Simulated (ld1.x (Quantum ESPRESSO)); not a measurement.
# Pseudopotential generation for Se: PAW, PBEsol, part 2 of 2

Task: generate the file, and judge it by its errors in other configurations, its logarithmic derivatives, its ghosts and its cutoff.

ld1.x (Quantum ESPRESSO) 7.5; PBEsol, scalar-relativistic. Step numbers count through all parts.

### Step 3. Configuration tests

Input file Se.test.in:

```
 &input
   title='Se', zed=34., rel=1, dft='PBESOL', iswitch=2,
   config='[Ar] 3d10 4s2 4p4'
 /
 &test
   file_pseudo='Se.UPF', nconf=8,
   configts(1)='3s2 3p6 3d10 4s2 4p4',
   configts(2)='3s2 3p6 3d10 4s2 4p3',
   configts(3)='3s2 3p6 3d10 4s2 4p2',
   configts(4)='3s2 3p6 3d10 4s2 4p1',
   configts(5)='3s2 3p6 3d10 4s0 4p6',
   configts(6)='3s2 3p6 3d10 4s2 4p4.3',
   configts(7)='3s2 3p6 3d9 4s2 4p4',
   configts(8)='3s2 3p5 3d10 4s2 4p4'
 /
```

Command:

```
$ ld1.x < Se.test.in > Se.test.out
```

Se.test.out, the pseudopotential blocks, each with the warnings that came before it:

```text
     ---------------------- Testing the pseudopotential ----------------------

     Se
     scalar relativistic calculation

     atomic number is 34.00   valence charge is 24.00
     dft =SLA  PW   PSX  PSC   lsd =0 sic =0 latt =0  beta=0.20 tr2=1.0E-14
     mesh =1211 r(mesh) =  99.34906 xmin = -7.00 dx = 0.01250

     n l     nl             e AE (Ry)        e PS (Ry)    De AE-PS (Ry)
     1 0     3S   1( 2.00)      -15.66185      -15.66145       -0.00040
     2 1     3P   1( 6.00)      -11.22730      -11.22693       -0.00038
     3 2     3D   1(10.00)       -3.90422       -3.90388       -0.00034
     2 0     4S   1( 2.00)       -1.27091       -1.27088       -0.00003
     3 1     4P   1( 4.00)       -0.47848       -0.47843       -0.00005

     eps = 5.9E-15  iter = 18

     Etot =   -4856.606378 Ry,   -2428.303189 Ha,  -66077.495998 eV
     Etotps =  -852.988154 Ry,    -426.494077 Ha,  -11605.495055 eV

     Ekin =     815.877014 Ry,     407.938507 Ha,   11100.572285 eV
     Encl =   -2117.543329 Ry,   -1058.771665 Ha,  -28810.644716 eV
     Ehrt =     620.910081 Ry,     310.455041 Ha,    8447.912022 eV
     Ecxc =    -172.231920 Ry,     -86.115960 Ha,   -2343.334646 eV
     (Ecc =      -0.028128 Ry,      -0.014064 Ha,      -0.382707 eV)

     ---------------------- End of pseudopotential test ----------------------

     ---------------------- Testing the pseudopotential ----------------------

     Se
     [...]
     n l     nl             e AE (Ry)        e PS (Ry)    De AE-PS (Ry)
     1 0     3S   1( 2.00)      -16.43437      -16.43391       -0.00045
     2 1     3P   1( 6.00)      -11.99967      -11.99925       -0.00042
     3 2     3D   1(10.00)       -4.67523       -4.67482       -0.00041
     2 0     4S   1( 2.00)       -1.97535       -1.97530       -0.00005
     3 1     4P   1( 3.00)       -1.13318       -1.13310       -0.00008

     eps = 9.7E-15  iter = 21

     Etot =   -4855.808946 Ry,   -2427.904473 Ha,  -66066.646387 eV
     Etotps =  -852.190655 Ry,    -426.095327 Ha,  -11594.644534 eV
     dEtot_ae =       0.797432 Ry
     dEtot_ps =       0.797499 Ry,   Delta E=      -0.000067 Ry

     [...]
     ---------------------- End of pseudopotential test ----------------------

     ---------------------- Testing the pseudopotential ----------------------

     Se
     [...]
     n l     nl             e AE (Ry)        e PS (Ry)    De AE-PS (Ry)
     1 0     3S   1( 2.00)      -17.33509      -17.33448       -0.00061
     2 1     3P   1( 6.00)      -12.90001      -12.89945       -0.00056
     3 2     3D   1(10.00)       -5.57281       -5.57218       -0.00062
     2 0     4S   1( 2.00)       -2.76859       -2.76852       -0.00006
     3 1     4P   1( 2.00)       -1.87353       -1.87341       -0.00012

     eps = 4.8E-15  iter = 16

     Etot =   -4854.311980 Ry,   -2427.155990 Ha,  -66046.279128 eV
     Etotps =  -850.693557 Ry,    -425.346779 Ha,  -11574.275483 eV
     dEtot_ae =       2.294398 Ry
     dEtot_ps =       2.294596 Ry,   Delta E=      -0.000199 Ry

     [...]
     ---------------------- End of pseudopotential test ----------------------

     Warning: n=3, l=2 expected 0 nodes, found 1
     ---------------------- Testing the pseudopotential ----------------------

     Se
     [...]
     n l     nl             e AE (Ry)        e PS (Ry)    De AE-PS (Ry)
     1 0     3S   1( 2.00)      -18.34214      -18.34119       -0.00095
     2 1     3P   1( 6.00)      -13.90639      -13.90553       -0.00086
     3 2     3D   1(10.00)       -6.57481       -6.57376       -0.00105
     2 0     4S   1( 2.00)       -3.62854       -3.62846       -0.00008
     3 1     4P   1( 1.00)       -2.67908       -2.67890       -0.00018

     eps = 3.4E-15  iter = 17

     Etot =   -4852.040763 Ry,   -2426.020381 Ha,  -66015.377641 eV
     Etotps =  -848.422130 Ry,    -424.211065 Ha,  -11543.371142 eV
     dEtot_ae =       4.565615 Ry
     dEtot_ps =       4.566023 Ry,   Delta E=      -0.000408 Ry

     [...]
     ---------------------- End of pseudopotential test ----------------------

     ---------------------- Testing the pseudopotential ----------------------

     Se
     [...]
     n l     nl             e AE (Ry)        e PS (Ry)    De AE-PS (Ry)
     1 0     3S   1( 2.00)      -15.89678      -15.89614       -0.00064
     2 1     3P   1( 6.00)      -11.46096      -11.46033       -0.00063
     3 2     3D   1(10.00)       -4.13259       -4.13200       -0.00059
     2 0     4S   1( 0.00)       -1.38847       -1.38842       -0.00005
     3 1     4P   1( 6.00)       -0.56610       -0.56604       -0.00006

     eps = 4.6E-15  iter = 13

     Etot =   -4854.990904 Ry,   -2427.495452 Ha,  -66055.516356 eV
     Etotps =  -851.372555 Ry,    -425.686278 Ha,  -11583.513718 eV
     dEtot_ae =       1.615474 Ry
     dEtot_ps =       1.615598 Ry,   Delta E=      -0.000125 Ry

     [...]
     ---------------------- End of pseudopotential test ----------------------

     ---------------------- Testing the pseudopotential ----------------------

     Se
     [...]
     n l     nl             e AE (Ry)        e PS (Ry)    De AE-PS (Ry)
     1 0     3S   1( 2.00)      -15.46074      -15.46035       -0.00039
     2 1     3P   1( 6.00)      -11.02621      -11.02583       -0.00037
     3 2     3D   1(10.00)       -3.70330       -3.70296       -0.00034
     2 0     4S   1( 2.00)       -1.08238       -1.08236       -0.00002
     3 1     4P   1( 4.30)       -0.30363       -0.30359       -0.00004

     eps = 9.7E-15  iter = 26

     Etot =   -4856.723386 Ry,   -2428.361693 Ha,  -66079.087967 eV
     Etotps =  -853.105164 Ry,    -426.552582 Ha,  -11607.087060 eV
     dEtot_ae =      -0.117008 Ry
     dEtot_ps =      -0.117010 Ry,   Delta E=       0.000003 Ry

     [...]
     ---------------------- End of pseudopotential test ----------------------

     ---------------------- Testing the pseudopotential ----------------------

     Se
     [...]
     n l     nl             e AE (Ry)        e PS (Ry)    De AE-PS (Ry)
     1 0     3S   1( 2.00)      -17.36070      -17.36652        0.00582  !
     2 1     3P   1( 6.00)      -12.90876      -12.91436        0.00560  !
     3 2     3D   1( 9.00)       -5.56116       -5.56662        0.00547  !
     2 0     4S   1( 2.00)       -2.17689       -2.17707        0.00018
     3 1     4P   1( 4.00)       -1.26855       -1.26854       -0.00000

     eps = 6.0E-15  iter = 66

     Etot =   -4851.896025 Ry,   -2425.948012 Ha,  -66013.408376 eV
     Etotps =  -848.275356 Ry,    -424.137678 Ha,  -11541.374181 eV
     dEtot_ae =       4.710353 Ry
     dEtot_ps =       4.712797 Ry,   Delta E=      -0.002444 Ry

     [...]
     ---------------------- End of pseudopotential test ----------------------

     ---------------------- Testing the pseudopotential ----------------------

     Se
     [...]
     n l     nl             e AE (Ry)        e PS (Ry)    De AE-PS (Ry)
     1 0     3S   1( 2.00)      -17.39525      -17.40112        0.00587  !
     2 1     3P   1( 5.00)      -12.94500      -12.95108        0.00608  !
     3 2     3D   1(10.00)       -5.57970       -5.58498        0.00527  !
     2 0     4S   1( 2.00)       -2.18074       -2.18093        0.00019
     3 1     4P   1( 4.00)       -1.27027       -1.27028        0.00000

     eps = 1.8E-15  iter = 33

     Etot =   -4844.543658 Ry,   -2422.271829 Ha,  -65913.374330 eV
     Etotps =  -840.918414 Ry,    -420.459207 Ha,  -11441.277876 eV
     dEtot_ae =      12.062720 Ry
     dEtot_ps =      12.069740 Ry,   Delta E=      -0.007020 Ry

     [...]
     ---------------------- End of pseudopotential test ----------------------
```

Energies count from the reference configuration 3s2 3p6 3d10 4s2 4p4; the error is all-electron less pseudo. A star marks tests that logged a warning. The frozen-core shift comes from a second all-electron run, not shown, with the core orbitals held at their reference shape; it is that run's ΔE less the relaxed one.

```csv
valence configuration,charge,ΔE all-electron (eV),error AE − PS (meV),frozen-core shift (meV)
3s2 3p6 3d10 4s2 4p3,+1,10.850,-0.9,+0.7
3s2 3p6 3d10 4s2 4p2,+2,31.217,-2.7,+2.2
3s2 3p6 3d10 4s2 4p1 *,+3,62.118,-5.6,+4.6
3s2 3p6 3d10 4s0 4p6,0,21.980,-1.7,+0.6
3s2 3p6 3d10 4s2 4p4.3,-0.3,-1.592,0.0,-0.1
3s2 3p6 3d9 4s2 4p4,+1,64.088,-33,-12
3s2 3p5 3d10 4s2 4p4,+1,164.122,-96,+38
```

### Step 4. Logarithmic derivatives

Taken from the files of the generation run. The phase is arctan(r·u′/u) with u = r·R, unwrapped, with energies in Ry. A pole is an energy at which the radial function vanishes at the test radius. The pseudo phase is shifted by a multiple of π to meet the all-electron one at the reference energy. Levels narrower than the energy grid can be missing from the poles. The last column is the largest difference on the grid between −1 and +1 Ry.

```tsv
channel	radius (bohr)	reference (Ry)	poles AE	poles PS	window around the reference with phases within 0.05 rad (Ry)	largest difference near zero (rad)
s	1.31	-1.27	-15.41	-15.41	the whole range	0.002
p	1.31	-0.48	-10.86	-10.85	the whole range	0.000
d	1.31	-3.90	-3.25	-3.25	the whole range	0.000
```

Phases (rad) along the scan:

| E (Ry) | s AE | s PS | p AE | p PS |
| --- | --- | --- | --- | --- |
| -18.00 | 1.325 | 1.325 | 1.362 | 1.362 |
| -17.04 | 1.277 | 1.277 | 1.353 | 1.352 |
| -16.08 | 0.849 | 0.850 | 1.340 | 1.340 |
| -15.12 | -1.653 | -1.652 | 1.324 | 1.324 |
| -14.16 | -1.736 | -1.736 | 1.300 | 1.300 |
| -13.20 | -1.768 | -1.768 | 1.256 | 1.256 |
| -12.24 | -1.790 | -1.790 | 1.113 | 1.113 |
| -11.28 | -1.809 | -1.809 | -1.237 | -1.236 |
| -10.32 | -1.828 | -1.828 | -1.680 | -1.680 |
| -9.36 | -1.849 | -1.849 | -1.752 | -1.752 |
| -8.40 | -1.873 | -1.872 | -1.790 | -1.790 |
| -7.44 | -1.901 | -1.900 | -1.820 | -1.820 |
| -6.48 | -1.935 | -1.935 | -1.848 | -1.848 |
| -5.52 | -1.978 | -1.978 | -1.878 | -1.879 |
| -4.56 | -2.036 | -2.036 | -1.914 | -1.914 |
| -3.60 | -2.117 | -2.116 | -1.957 | -1.957 |
| -2.64 | -2.236 | -2.236 | -2.012 | -2.012 |
| -1.68 | -2.424 | -2.424 | -2.088 | -2.088 |
| -0.72 | -2.736 | -2.735 | -2.198 | -2.198 |
| 0.24 | -3.204 | -3.203 | -2.370 | -2.370 |
| 1.20 | -3.696 | -3.694 | -2.653 | -2.653 |
| 2.16 | -4.042 | -4.038 | -3.095 | -3.098 |
| 3.12 | -4.251 | -4.248 | -3.603 | -3.608 |
| 4.08 | -4.382 | -4.378 | -3.982 | -3.987 |

### Step 5. Cutoff and ghost test in a Bessel basis

A separate test, outside the generator: the pseudo-atom's Hamiltonian at the reference potential is diagonalised in spherical Bessel functions j_l(qr) that vanish at 20 bohr, with q² up to the cutoff.

All-electron valence levels (Ry): 3s -15.6618, 4s -1.2709, 3p -11.2273, 4p -0.4785, 3d -3.9042. The lowest levels of each channel (Ry) by cutoff; the last column sums, over occupied levels, occupation times the distance from the level at 400 Ry. A positive value at high cutoff is not a bound level.

| cutoff (Ry) | s #1 | s #2 | p #1 | p #2 | d #1 | f #1 | Σ f·Δε (mRy) |
| --- | --- | --- | --- | --- | --- | --- | --- |
| 8 | -12.5926 | -0.5431 | -2.9465 | -0.0169 | 0.0645 | 0.1161 | 98813.5 |
| 15 | -14.6447 | -0.7950 | -6.2273 | -0.1142 | -0.1863 | 0.1161 | 71623.2 |
| 25 | -15.4526 | -0.9714 | -8.9531 | -0.2326 | -1.8263 | 0.1161 | 36426.5 |
| 40 | -15.6489 | -1.1096 | -10.5285 | -0.3300 | -3.5154 | 0.1161 | 9024.2 |
| 55 | -15.6607 | -1.2044 | -11.0249 | -0.3779 | -3.8542 | 0.1161 | 2252.5 |
| 80 | -15.6613 | -1.2662 | -11.2060 | -0.4189 | -3.9027 | 0.1161 | 392.6 |
| 110 | -15.6617 | -1.2699 | -11.2254 | -0.4554 | -3.9036 | 0.1161 | 113.3 |
| 160 | -15.6618 | -1.2709 | -11.2267 | -0.4778 | -3.9041 | 0.1161 | 7.8 |
| 230 | -15.6619 | -1.2709 | -11.2272 | -0.4783 | -3.9042 | 0.1161 | 2.1 |
| 260 | -15.6619 | -1.2710 | -11.2273 | -0.4785 | -3.9042 | 0.1161 | 0.9 |
| 350 | -15.6619 | -1.2710 | -11.2273 | -0.4785 | -3.9042 | 0.1161 | 0.3 |
| 400 | -15.6619 | -1.2710 | -11.2273 | -0.4785 | -3.9042 | 0.1161 | 0.0 |

The sum stays within 10 mRy from 160 Ry and within 1 mRy from 260 Ry. The sum leaves out empty levels, which can need more. Ghost test: no level below the all-electron spectrum of its channel (s, p, d, f tested).

### Step 6. Summary of results

What follows sums up all 2 parts.

| quantity | value |
| --- | --- |
| cutoffs for 10 and 1 mRy, occupied levels | 160 Ry and 260 Ry |
| bound ghosts | none found |
| largest test error (AE − PS) | -96 meV, for 3s2 3p5 3d10 4s2 4p4 |
| largest phase difference near zero energy, channels read | 0.002 rad |
| lowest eigenvalue of the overlap (Bessel basis) | 0.016 (s) |
| density cutoff estimated by the generator | 504 Ry |

What this shows: By total energies transferability is fair: the largest error is 96 meV on 164.1 eV, for 3s2 3p5 3d10 4s2 4p4. That test lies far up in energy; among those under 40 eV, nearer to bonding, the largest error is 2.7 meV. By its cutoff, 160 Ry for the looser tolerance, it is very hard. The Bessel-basis test finds no level below the valence levels. Near zero energy the phases of the channels with partial waves agree within 0.002 rad. All of this concerns the isolated atom, not yet a solid.

Run time: the run behind this took 4.9 s of wall time on one thread (processor not recorded).
